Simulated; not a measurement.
# CoGe3: magnetic order and moments

Aim, for CoGe3: find which magnetic order is lowest.

Computed with an electronic-structure code (DFT PBE, scalar-relativistic, plane waves, PAW, unless a step's input says otherwise).

2 further runs of the same task are left out: 2 set aside as unsound or not needed.

### 1 The starting structure

Symmetry: Fm-3m, No. 225, cubic system. The conventional cell has a = 6.327 Å, b = 6.327 Å, c = 6.327 Å, α = 90.00°, β = 90.00°, γ = 90.00°. Around Ge (site symmetry -43m) lie 4 Ge at 2.74 Å and 4 Co at 2.74 Å. Ge (site symmetry m-3m) has 8 Ge at 2.74 Å as nearest neighbours. Around Co (site symmetry m-3m) lie 8 Ge at 2.74 Å.

Coordinates:

```
Ge Co
1.0
     0.00000    3.16364    3.16364
     3.16364    0.00000    3.16364
     3.16364    3.16364    0.00000
Ge Co
3 1
Direct
  0.25000 0.25000 0.25000
  0.75000 0.75000 0.75000
  0.50000 0.50000 0.50000
  0.00000 0.00000 0.00000
```

This cell was relaxed beforehand with the same method: volume 15.83 Å³/atom, gap on the mesh none (metal).

This is a hypothetical structure, made by putting the elements on a prototype's sites.

### 2 Start: no spin polarisation

The input, input.yaml:

```yaml
crystal:
  lattice:
    - [0.0, 3.1636369142, 3.1636369142]
    - [3.1636369142, 0.0, 3.1636369142]
    - [3.1636369142, 3.1636369142, 0.0]
  atoms:
    - { symbol: Ge, position: [0.25, 0.25, 0.25] }
    - { symbol: Ge, position: [0.75, 0.75, 0.75] }
    - { symbol: Ge, position: [0.5, 0.5, 0.5] }
    - { symbol: Co, position: [0.0, 0.0, 0.0] }
basis:
  ecutwfc: 420
kpoints:
  mp_grid: { grid: [12, 12, 12] }
hamiltonian:
  xc: pbe
scf:
  occupations: { method: gaussian, width: 0.1 }
  lower_state_search: "off"
output:
  forces: true
  stress: true
  eigenvalues: true
```

Launch:

```sh
dft run input.yaml --threads 1 --pin off --max-ram 2560MiB --backend cpu --events-out ev --progress --plain --runs-dir out
```

The log of the run (excerpt; [...] marks lines left out):

```text
Warning: RAYON_NUM_THREADS=1 ignored (pool sized by the plan → 1); use --threads N
[...]
Pseudopotentials: kind: paw
Pseudopotential: Ge, paw, valence charge 14, recommended cutoff 420 eV (normal), Ge.paw
Pseudopotential: Co, paw, valence charge 17, recommended cutoff 420 eV (normal), Co.paw
Functional definition: PBE
[...]
Crystal: 4 atoms, lattice volume = 63.327 Å³
Basis set: ecut = 420 eV, 1243 PW (Γ), exchange–correlation on 60×60×60 points (8 copies of the dense FFT grid, shifted against one another)
Bands: 36, of which v1, the nominal top of the filled ones, is band 30 counted from 1 (29 counted from 0)
Symmetry: 48 space group operations
Space group: Fm-3m (ITA 225), of the structure as read, at distance tolerance 4.0e-5 Å
k-points: 72 of 1728
[...]
SCF iter   1: F=—  HF=-18009.570346 eV  |F-HF|=—  |Δ(HF+E_count)|=         —  Δρ=6.57e-3  dr2=1.76e-2  ethr=1.77e-3  ⟨swp⟩=5.1  Hψ=8622  notcnv=0
[...]
SCF iter   7: F=-18009.570175 eV  HF=-18009.570175 eV  |F-HF|=3.78e-8  |Δ(HF+E_count)|=   5.21e-8  Δρ=9.45e-6  dr2=5.00e-8  ethr=1.69e-10  ⟨swp⟩=6.9  Hψ=10047  notcnv=0
[...]
SCF converged after 7 iterations
Free energy (F): -18009.570175 eV
[...]
E sigma→0 (E₀):  -18009.564893 eV
Entropy (-TS):   -0.010565 eV (-2.641 meV/atom)
Fermi energy:    13.366813 eV
[...]
--- Forces (eV/Å), atoms counted from 1 ---
  atom   1  Ge    -0.00000000    -0.00000000     0.00000000
  atom   2  Ge     0.00000000     0.00000000     0.00000000
  atom   3  Ge     0.00000000    -0.00000000     0.00000000
  atom   4  Co    -0.00000000     0.00000000     0.00000000
[...]
--- Stress (GPa, compression-positive) ---
       -0.015335       0.000000      -0.000000
       -0.000000      -0.015335      -0.000000
       -0.000000      -0.000000      -0.015335
  P = ⅓ Tr σ = -0.0153 GPa (-0.153 kbar)
--- Band table (eV; the first three rows and the last of 72) ---
[...]
```

It took 13 s on 1 thread of Intel Xeon at 2.50GHz (Skylake/Cascade Lake), shared host; peak memory 0.44 GiB.

This run gives -4502.3912 eV/atom at zero smearing, pressure -0.02 GPa and no gap on the mesh.

### 3 Start: large parallel starting moments

input.yaml, as its differences from that of step 2:

```diff
@@ -9,3 +9,3 @@
     - { symbol: Ge, position: [0.5, 0.5, 0.5] }
-    - { symbol: Co, position: [0.0, 0.0, 0.0] }
+    - { symbol: Co, position: [0.0, 0.0, 0.0], spin: 3.5 }
 basis:
@@ -23 +23,4 @@
   eigenvalues: true
+  populations: true
+magnetization:
+  spin_polarized: true
```

Launch:

```sh
dft run input.yaml --threads 1 --pin off --max-ram 2560MiB --backend cpu --events-out ev --progress --plain --runs-dir out
```

The log of the run (excerpt; [...] marks lines left out):

```text
Warning: RAYON_NUM_THREADS=1 ignored (pool sized by the plan → 1); use --threads N
[...]
[... 4 set-up lines as earlier in the session ...]
[...]
Crystal: 4 atoms, lattice volume = 63.327 Å³
Basis set: ecut = 420 eV, 1243 PW (Γ), exchange–correlation on 60×60×60 points (8 copies of the dense FFT grid, shifted against one another)
Bands: 38, of which v1, the nominal top of the filled ones, is band 30 counted from 1 (29 counted from 0)
[... 2 set-up lines as earlier in the session ...]
Magnetic group: BNS 225.116 (UNI 1618), of the structure as read, at distance tolerance 4.0e-5 Å
k-points: 72 of 1728
[...]
Starting moments: Σ|m| = 3.5 μB on 1 of 4 sites
[...]
WARN: the starting moments were not kept: the SCF closed with an absolute magnetisation of 1.1e-5 μB, where they sum to 3.5 μB in size (1 site). That is at most 0.1 of that sum. Measured as dr2_m measures the in/out step, that magnetisation stands 7.8e-11 eV from none, at or under the [...]
Per-site moments (μB) at R_I (Å): [(-4.117693852048115e-7, 1.130163348619557), (-4.1176938502305394e-7, 1.1301633486195568), (-5.173731598640787e-7, 1.130163348619557), (-3.9127423097351194e-6, 1.1301633486195568)]
Free energy (F): -18009.570175 eV
[...]
E sigma→0 (E₀):  -18009.564892 eV
Entropy (-TS):   -0.010566 eV (-2.642 meV/atom)
Fermi energy:    13.366834 eV
[...]
--- Forces (eV/Å), atoms counted from 1 ---
  atom   1  Ge     0.00000000    -0.00000000     0.00000000
  atom   2  Ge    -0.00000000    -0.00000000    -0.00000000
  atom   3  Ge     0.00000000    -0.00000000     0.00000000
  atom   4  Co    -0.00000000     0.00000000     0.00000000
[...]
--- Stress (GPa, compression-positive) ---
       -0.015607      -0.000000       0.000000
        0.000000      -0.015607      -0.000000
        0.000000       0.000000      -0.015607
  P = ⅓ Tr σ = -0.0156 GPa (-0.156 kbar)
--- Band table (eV; the first three rows and the last of 144) ---
[...]
--- Löwdin populations: 4 sites ---
  site symbol       q [e]    m [muB]
     0     Ge     14.0976    -0.0000
     1     Ge     14.0976    -0.0000
     2     Ge     13.9822    -0.0000
     3     Co     16.5473    -0.0000
  spilling = 0.004666 (of n_electrons = 59.000000)
```

Wall time 76 s (1 thread of Intel Xeon at 2.50GHz (Skylake/Cascade Lake), shared host); peak memory 0.53 GiB.

This run gives -4502.3912 eV/atom at zero smearing, pressure -0.02 GPa and no gap on the mesh. The moments have vanished. The log warns that the starting moments were lost.

### 4 Magnetic start: antiferromagnetic, doubled cell, propagation vector (0, 0, 1/2)

The input, input.yaml:

```yaml
crystal:
  lattice:
    - [0.0, 3.1636369142, 3.1636369142]
    - [3.1636369142, 0.0, 3.1636369142]
    - [6.3272738284, 6.3272738284, 0.0]
  atoms:
    - { symbol: Ge, position: [0.25, 0.25, 0.125] }
    - { symbol: Ge, position: [0.75, 0.75, 0.375] }
    - { symbol: Ge, position: [0.5, 0.5, 0.25] }
    - { symbol: Co, position: [1.0, 0.0, 0.0], spin: 2.0 }
    - { symbol: Ge, position: [0.25, 0.25, 0.625] }
    - { symbol: Ge, position: [0.75, 0.75, 0.875] }
    - { symbol: Ge, position: [0.5, 0.5, 0.75] }
    - { symbol: Co, position: [1.0, 0.0, 0.5], spin: -2.0 }
basis:
  ecutwfc: 420
kpoints:
  mp_grid: { grid: [12, 12, 6] }
hamiltonian:
  xc: pbe
scf:
  occupations: { method: gaussian, width: 0.1 }
  lower_state_search: "off"
output:
  forces: true
  stress: true
  eigenvalues: true
  populations: true
magnetization:
  spin_polarized: true
```

Launch:

```sh
dft run input.yaml --threads 1 --pin off --max-ram 2560MiB --backend cpu --events-out ev --progress --plain --runs-dir out
```

The log of the run (excerpt; [...] marks lines left out):

```text
Warning: RAYON_NUM_THREADS=1 ignored (pool sized by the plan → 1); use --threads N
[...]
[... 4 set-up lines as earlier in the session ...]
[...]
Crystal: 8 atoms, lattice volume = 126.654 Å³
Basis set: ecut = 420 eV, 2467 PW (Γ), exchange–correlation on 60×60×120 points (8 copies of the dense FFT grid, shifted against one another)
Bands: 74, of which v1, the nominal top of the filled ones, is band 59 counted from 1 (58 counted from 0)
Symmetry: 12 space group operations
Space group: R-3m (ITA 166), of the structure as read, at distance tolerance 5.0e-5 Å
Magnetic group: BNS 166.102 (UNI 1332), of the structure as read, at distance tolerance 5.0e-5 Å
k-points: 98 of 864
[...]
Starting moments: Σ|m| = 4 μB on 2 of 8 sites
Starting magnetic order: antiferromagnet; a translation exchanges its spin sublattices: spin-degenerate at every k-point
[...]
WARN: the starting moments were not kept: the SCF closed with an absolute magnetisation of 2.9e-5 μB, where they sum to 4 μB in size (2 sites). That is at most 0.1 of that sum. Measured as dr2_m measures the in/out step, that magnetisation stands 7.6e-10 eV from none, at or under the [...]
Fermi energy:    13.366834 eV
[...]
--- Forces (eV/Å), atoms counted from 1 ---
  atom   1  Ge     0.00000005     0.00000005    -0.00000005
  atom   2  Ge    -0.00000005    -0.00000005     0.00000005
  atom   3  Ge    -0.00000000    -0.00000000     0.00000000
  atom   4  Co    -0.00000000     0.00000000    -0.00000000
  atom   5  Ge     0.00000005     0.00000005    -0.00000005
  atom   6  Ge    -0.00000005    -0.00000005     0.00000005
  atom   7  Ge     0.00000000     0.00000000    -0.00000000
  atom   8  Co     0.00000000     0.00000000    -0.00000000
[...]
--- Stress (GPa, compression-positive) ---
       -0.015613       0.000001      -0.000001
        0.000001      -0.015613      -0.000001
       -0.000001      -0.000001      -0.015613
  P = ⅓ Tr σ = -0.0156 GPa (-0.156 kbar)
--- Band table (eV; the first three rows and the last of 196) ---
[...]
--- Löwdin populations: 8 sites ---
  site symbol       q [e]    m [muB]
     0     Ge     14.0976    -0.0000
     1     Ge     14.0976     0.0000
     2     Ge     13.9822    -0.0000
     3     Co     16.5473    -0.0000
     4     Ge     14.0976     0.0000
     5     Ge     14.0976    -0.0000
     6     Ge     13.9822    -0.0000
     7     Co     16.5473     0.0000
  spilling = 0.004666 (of n_electrons = 118.000000)
```

It took 4.4 min on 1 thread of Intel Xeon at 2.50GHz (Skylake/Cascade Lake), shared host; peak memory 1.2 GiB.

Read-out: -4502.3912 eV/atom at zero smearing, pressure -0.02 GPa and no gap on the mesh. The moments have vanished. The log warns that the starting moments were lost.

### 5 Which state is lowest

All runs keep the base geometry. A propagation vector, in units of the reciprocal vectors, doubles the cell. Energies are extrapolated to zero smearing. Site moments are spin moments in atom-centred spheres that scale with the neighbour distance.

```csv
start,ends,energy above the lowest (meV/atom),site moments (μB),gap on the mesh (eV),pressure (GPa),CPU time
no spin,non-magnetic (imposed),0.00,none,metal,0.0,13 s
large parallel starting moments,non-magnetic,0.00,none over 0.05,metal,0.0,76 s
"antiferromagnetic, doubled cell, propagation vector (0, 0, 1/2)",non-magnetic,0.00,none over 0.05,metal,0.0,4.4 min
```

### 6 What came out

| quantity | value |
| --- | --- |
| magnetic state | non-magnetic from all starts in the table |

All starts in the table end without moments: as far as tried, the cell is non-magnetic at this level. 
